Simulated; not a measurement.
**Zn7CdSe8: gaps at several levels of theory**

Aim: the gap, band edges and levels at named points of Zn7CdSe8.

Computed with an electronic-structure code (DFT PBEsol, scalar-relativistic, plane waves, PAW, unless a step's input says otherwise).

That is the level of the relaxation; later steps name their own.

## Step 1: The structure to begin with

Symmetry: F-43m, No. 216, cubic system. Conventional cell: a = 11.453 Å, b = 11.453 Å, c = 11.453 Å, α = 90.00°, β = 90.00°, γ = 90.00°. Cd (site symmetry -43m) has 4 Se at 2.48 Å as nearest neighbours. Around Zn (site symmetry 2mm) lie 4 Se at 2.48 Å. Around Zn (site symmetry -43m) lie 4 Se at 2.48 Å. Se (site symmetry 3m) has 1 Cd at 2.48 Å and 3 Zn at 2.48 Å as nearest neighbours. Se (site symmetry 3m) is surrounded by 4 Zn at 2.48 Å.

Coordinates:

```cif
data_structure
_symmetry_space_group_name_H-M 'F-43m'
_symmetry_Int_Tables_number 216
_cell_length_a 11.4534
_cell_length_b 11.4534
_cell_length_c 11.4534
_cell_angle_alpha 90.000
_cell_angle_beta 90.000
_cell_angle_gamma 90.000
_cell_volume 1502.48
loop_
_atom_site_label
_atom_site_type_symbol
_atom_site_symmetry_multiplicity
_atom_site_Wyckoff_symbol
_atom_site_fract_x
_atom_site_fract_y
_atom_site_fract_z
_atom_site_occupancy
Cd1 Cd 4 c 0.25000 0.75000 0.75000 1
Zn1 Zn 24 f 0.50000 0.50000 0.75000 1
Zn2 Zn 4 d 0.75000 0.75000 0.75000 1
Se1 Se 16 e 0.62500 0.87500 0.37500 1
Se2 Se 16 e 0.87500 0.87500 0.62500 1
```

## Step 2: Probe: one point at the start

The input, input.yaml:

```yaml
crystal:
  lattice:
    - [-5.7267178, 0.0, 5.7267178]
    - [-5.7267178, -5.7267178, 0.0]
    - [0.0, -5.7267178, 5.7267178]
  atoms:
    - { symbol: Cd, position: [0.0, 0.5, 0.0] }
    - { symbol: Zn, position: [0.0, 0.0, 0.0] }
    - { symbol: Zn, position: [0.0, 0.5, 0.5] }
    - { symbol: Zn, position: [0.0, 0.0, 0.5] }
    - { symbol: Zn, position: [0.5, 0.5, 0.0] }
    - { symbol: Zn, position: [0.5, 0.0, 0.0] }
    - { symbol: Zn, position: [0.5, 0.5, 0.5] }
    - { symbol: Zn, position: [0.5, 0.0, 0.5] }
    - { symbol: Se, position: [0.125, 0.125, 0.125] }
    - { symbol: Se, position: [0.125, 0.625, 0.125] }
    - { symbol: Se, position: [0.125, 0.125, 0.625] }
    - { symbol: Se, position: [0.125, 0.625, 0.625] }
    - { symbol: Se, position: [0.625, 0.125, 0.125] }
    - { symbol: Se, position: [0.625, 0.625, 0.125] }
    - { symbol: Se, position: [0.625, 0.125, 0.625] }
    - { symbol: Se, position: [0.625, 0.625, 0.625] }
basis:
  ecutwfc: 420
kpoints:
  mp_grid: { grid: [4, 4, 4] }
hamiltonian:
  xc: pbesol
scf:
  occupations: { method: gaussian, width: 0.1 }
output:
  forces: true
  stress: true
  eigenvalues: true
```

Started as:

```bash
$ dft run input.yaml --threads 4 --pin off --max-ram 10240MiB --backend cpu --events-out ev --progress --plain --runs-dir out
```

Output:

```text
[... 38 lines left out ...]
SCF 1 converged in 8 iterations: F = -74554.105896 eV  dr2 = 6.51e-8
SCF converged after 8 iterations
Free energy (F): -74554.105896 eV
Harris-Foulkes:  -74554.105896 eV  (|F-HF|=7.97e-8)
Internal energy: -74554.105896 eV  (E = F + TS)
E sigma→0 (E₀):  -74554.105896 eV
Fermi energy:    7.249295 eV
--- Per-component energies (eV) ---
  E_band       = -3604.490534
  E_kinetic    = 2373.229403
  E_local      = -37379.256241  (includes V_loc(G=0)·N_el)
  E_nonlocal   = -395.188458
  E_hartree    = 17371.685677
  E_xc         = -1950.208288
  E_vxc        = -1371.411224  (∫ρ·V_xc dr)
  E_paw        = -31496.223796  (= ΣΔE_a)
  E_vpaw       = -1575.238651  (= ΣTr[D̂ρ^β])
  E_aug_tail   = -0.007171  (compensation charges beyond the density's cutoff)
  E_ewald      = -23092.128070
  E_core_change = 13.991048  (= ΣΔE_core)
  E_smearing   = -0.000000  (= −TS)
  E_closure    = 0.000000  (closes the sum)
  Σ components = -74554.105896   (vs F -74554.105896, Δ=0.00e0)
--- Forces (eV/Å), atoms counted from 1 ---
  atom   1  Cd     0.00000000     0.00000000     0.00000000
  atom   2  Zn     0.00000000     0.00000000     0.05298211
  atom   3  Zn    -0.05298211     0.00000000     0.00000000
  atom   4  Zn     0.00000000     0.05298211    -0.00000000
  atom   5  Zn     0.00000000    -0.05298211    -0.00000000
  atom   6  Zn     0.05298211     0.00000000    -0.00000000
  atom   7  Zn     0.00000000     0.00000000    -0.05298211
  atom   8  Zn     0.00000000     0.00000000    -0.00000000
  atom   9  Se     0.80789846     0.80789846     0.80789846
  atom  10  Se    -0.80789846    -0.80789846     0.80789846
  atom  11  Se     0.00021184    -0.00021184    -0.00021184
  atom  12  Se    -0.80789846     0.80789846    -0.80789846
  atom  13  Se    -0.00021184     0.00021184    -0.00021184
  atom  14  Se     0.80789846    -0.80789846    -0.80789846
  atom  15  Se    -0.00021184    -0.00021184     0.00021184
  atom  16  Se     0.00021184     0.00021184     0.00021184
  max |Σ_I F_I| component: 6.60e-16 eV/Å
--- Stress (GPa, compression-positive) ---
       -0.742545      -0.000000       0.000000
       -0.000000      -0.742545       0.000000
        0.000000       0.000000      -0.742545
  P = ⅓ Tr σ = -0.7425 GPa (-7.425 kbar)
--- Band table (eV; the first three rows and the last of 8) ---
  k-point 0: bands = ["-94.9557", "-56.0606", "-56.0606", "-56.0606", "-40.1845", "-40.1845", "-40.1845", "-40.1845", "-40.1845", "-40.1844", "-40.1843", "-40.1843", "-40.1843", "-40.1842", "-40.1842", "-40.1842", "-40.1806", "-40.1806", "-40.1806", "-40.1805", "-40.1805", "-40.1804", "-40.1804", "-40.1804", "-40.1387", "-40.1383", "-40.1383", "-40.1383", "-40.1364", "-40.1364", "-40.1363", "-40.1363", "-40.1363", "-40.1362", "-40.1362", "-40.1362", "-40.1324", "-40.1324", "-40.1324", "-40.1324", "-40.1324", "-40.1323", "-40.1323", "-40.1323", "-6.4553", "-5.7609", "-5.7609", "-5.7609", "-5.7119", "-5.4822", "-5.4822", "-5.4822", "-1.1700", "-1.1700", "-1.1700", "-1.1358", "-1.1358", "0.2544", "0.2544", "0.2544", "0.2764", "0.2964", "0.2964", "0.3194", "0.3194", "0.3194", "0.3954", "0.3954", "0.4019", "0.4019", "0.4019", "0.4732", "0.4732", "0.4732", "0.5778", "0.5778", "0.5802", "0.5802", "0.5802", "0.5972", "0.5972", "0.5972", "0.6143", "0.6143", "0.6246", "0.6708", "0.6708", "0.6708", "0.7259", "0.7352", "0.7352", "0.7352", "1.5774", "1.5774", "1.5774", "1.5997", "2.0337", "2.0337", "2.0420", "4.5574", "4.5574", "4.5574", "4.5914", "4.5914", "4.5914", "5.8220", "5.8220", "5.8220", "5.8678", "5.8678", "5.9255", "5.9255", "5.9255", "6.7417", "6.7417", "6.7417", "7.7462", "9.0606", "9.0606", "9.0606", "9.3078", "9.6093", "9.6093", "9.6093", "10.0821", "10.0821", "10.3816", "12.4735", "12.4735", "12.4735", "12.9770", "12.9770", "12.9770", "13.0564"]
  k-point 1: bands = ["-94.9557", "-56.0606", "-56.0606", "-56.0606", "-40.1845", "-40.1845", "-40.1845", "-40.1845", "-40.1845", "-40.1844", "-40.1844", "-40.1844", "-40.1843", "-40.1842", "-40.1842", "-40.1842", "-40.1806", "-40.1805", "-40.1805", "-40.1805", "-40.1805", "-40.1804", "-40.1804", "-40.1804", "-40.1386", "-40.1383", "-40.1383", "-40.1383", "-40.1364", "-40.1364", "-40.1363", "-40.1363", "-40.1363", "-40.1362", "-40.1362", "-40.1362", "-40.1324", "-40.1324", "-40.1324", "-40.1323", "-40.1323", "-40.1323", "-40.1323", "-40.1323", "-6.3625", "-5.8645", "-5.7334", "-5.7334", "-5.6943", "-5.5214", "-5.5170", "-5.5170", "-1.2050", "-1.1770", "-1.1770", "-1.1298", "-1.1298", "0.2579", "0.2659", "0.2659", "0.2952", "0.3063", "0.3063", "0.3183", "0.3183", "0.3412", "0.3841", "0.3841", "0.4015", "0.4040", "0.4040", "0.4512", "0.4642", "0.4642", "0.4725", "0.5538", "0.5544", "0.5544", "0.5788", "0.5788", "0.5839", "0.5839", "0.5989", "0.6066", "0.6066", "0.6168", "0.6681", "0.6681", "0.6814", "0.7184", "0.7184", "0.7185", "1.7872", "1.7872", "1.8045", "2.1827", "2.1827", "2.1941", "2.2920", "4.2879", "4.2879", "4.3085", "4.7164", "4.7487", "4.7487", "5.1742", "5.1742", "5.2192", "5.4279", "5.6007", "5.6660", "5.6660", "5.9827", "5.9827", "6.5921", "6.5921", "8.7656", "9.1922", "9.8429", "9.8429", "9.9100", "9.9434", "9.9434", "10.1157", "10.7016", "10.7016", "10.9650", "12.3581", "12.4746", "12.4746", "12.5921", "12.7205", "12.7205", "13.1240"]
  k-point 2: bands = ["-94.9557", "-56.0606", "-56.0606", "-56.0606", "-40.1845", "-40.1845", "-40.1845", "-40.1844", "-40.1844", "-40.1844", "-40.1844", "-40.1844", "-40.1843", "-40.1843", "-40.1842", "-40.1842", "-40.1806", "-40.1805", "-40.1805", "-40.1805", "-40.1805", "-40.1805", "-40.1805", "-40.1804", "-40.1386", "-40.1384", "-40.1383", "-40.1383", "-40.1364", "-40.1364", "-40.1363", "-40.1363", "-40.1363", "-40.1362", "-40.1362", "-40.1362", "-40.1324", "-40.1324", "-40.1324", "-40.1323", "-40.1323", "-40.1323", "-40.1323", "-40.1323", "-6.1392", "-6.1081", "-5.6924", "-5.6924", "-5.6459", "-5.5814", "-5.5652", "-5.5652", "-1.2378", "-1.1827", "-1.1827", "-1.1252", "-1.1252", "0.2795", "0.2795", "0.2919", "0.3062", "0.3111", "0.3136", "0.3136", "0.3177", "0.3177", "0.3785", "0.3785", "0.3946", "0.3969", "0.4014", "0.4014", "0.4541", "0.4745", "0.4745", "0.4857", "0.5021", "0.5021", "0.5753", "0.5753", "0.5815", "0.5815", "0.6001", "0.6001", "0.6051", "0.6053", "0.6681", "0.6691", "0.6691", "0.7055", "0.7055", "0.7098", "2.1734", "2.1734", "2.1763", "2.1863", "2.1863", "2.2230", "3.6799", "3.7173", "4.3015", "4.3015", "4.3178", "4.3219", "4.3219", "4.3927", "5.1141", "5.1431", "5.1431", "5.1441", "5.2147", "5.2147", "6.2126", "6.2126", "6.3182", "6.3182", "9.2320", "9.3365", "10.3060", "10.3060", "10.3081", "10.3672", "10.3672", "10.6362", "12.0862", "12.0909", "12.0909", "12.1190", "12.1190", "12.4724", "13.0124", "13.0302", "13.0302", "13.1531"]
  k-point 7: bands = ["-94.9557", "-56.0606", "-56.0606", "-56.0606", "-40.1845", "-40.1845", "-40.1845", "-40.1845", "-40.1844", "-40.1844", "-40.1844", "-40.1844", "-40.1843", "-40.1843", "-40.1842", "-40.1842", "-40.1805", "-40.1805", "-40.1805", "-40.1805", "-40.1805", "-40.1805", "-40.1805", "-40.1805", "-40.1386", "-40.1384", "-40.1383", "-40.1383", "-40.1363", "-40.1363", "-40.1363", "-40.1363", "-40.1362", "-40.1362", "-40.1362", "-40.1362", "-40.1324", "-40.1324", "-40.1323", "-40.1323", "-40.1323", "-40.1323", "-40.1323", "-40.1323", "-5.9809", "-5.9498", "-5.9127", "-5.9114", "-5.6149", "-5.6128", "-5.5221", "-5.5162", "-1.2467", "-1.1937", "-1.1935", "-1.1216", "-1.1211", "0.2808", "0.2910", "0.2928", "0.2944", "0.3294", "0.3337", "0.3379", "0.3401", "0.3510", "0.3549", "0.3564", "0.3677", "0.3720", "0.3765", "0.3871", "0.3901", "0.4100", "0.4997", "0.5223", "0.5370", "0.5511", "0.5598", "0.5644", "0.5689", "0.5737", "0.5738", "0.5750", "0.5849", "0.5902", "0.6011", "0.6019", "0.7143", "0.7210", "0.7589", "0.7617", "2.1799", "2.1838", "2.1908", "2.2220", "3.3360", "3.3496", "3.3661", "3.3751", "3.7820", "3.7830", "3.7877", "3.7992", "4.9843", "4.9873", "4.9925", "4.9992", "5.0015", "5.0121", "5.0580", "5.0783", "5.7915", "5.7946", "5.8028", "5.9025", "10.6089", "10.6254", "10.6420", "10.7537", "11.1974", "11.1976", "11.2200", "11.3304", "11.4543", "11.5158", "11.5444", "11.6668", "12.5110", "12.5223", "12.5613", "12.6126", "13.2357", "13.2378"]
```

It took 13 s on 4 threads of Intel Xeon at 2.70GHz, shared host; peak memory 1.4 GiB.

From the probe: pressure -0.7 GPa, largest force 1.40 eV/Å, gap on this mesh 1.00 eV. With stress or forces this large, a rough relaxation on a coarse mesh goes ahead of the careful one.

[end of part 1 of 4]
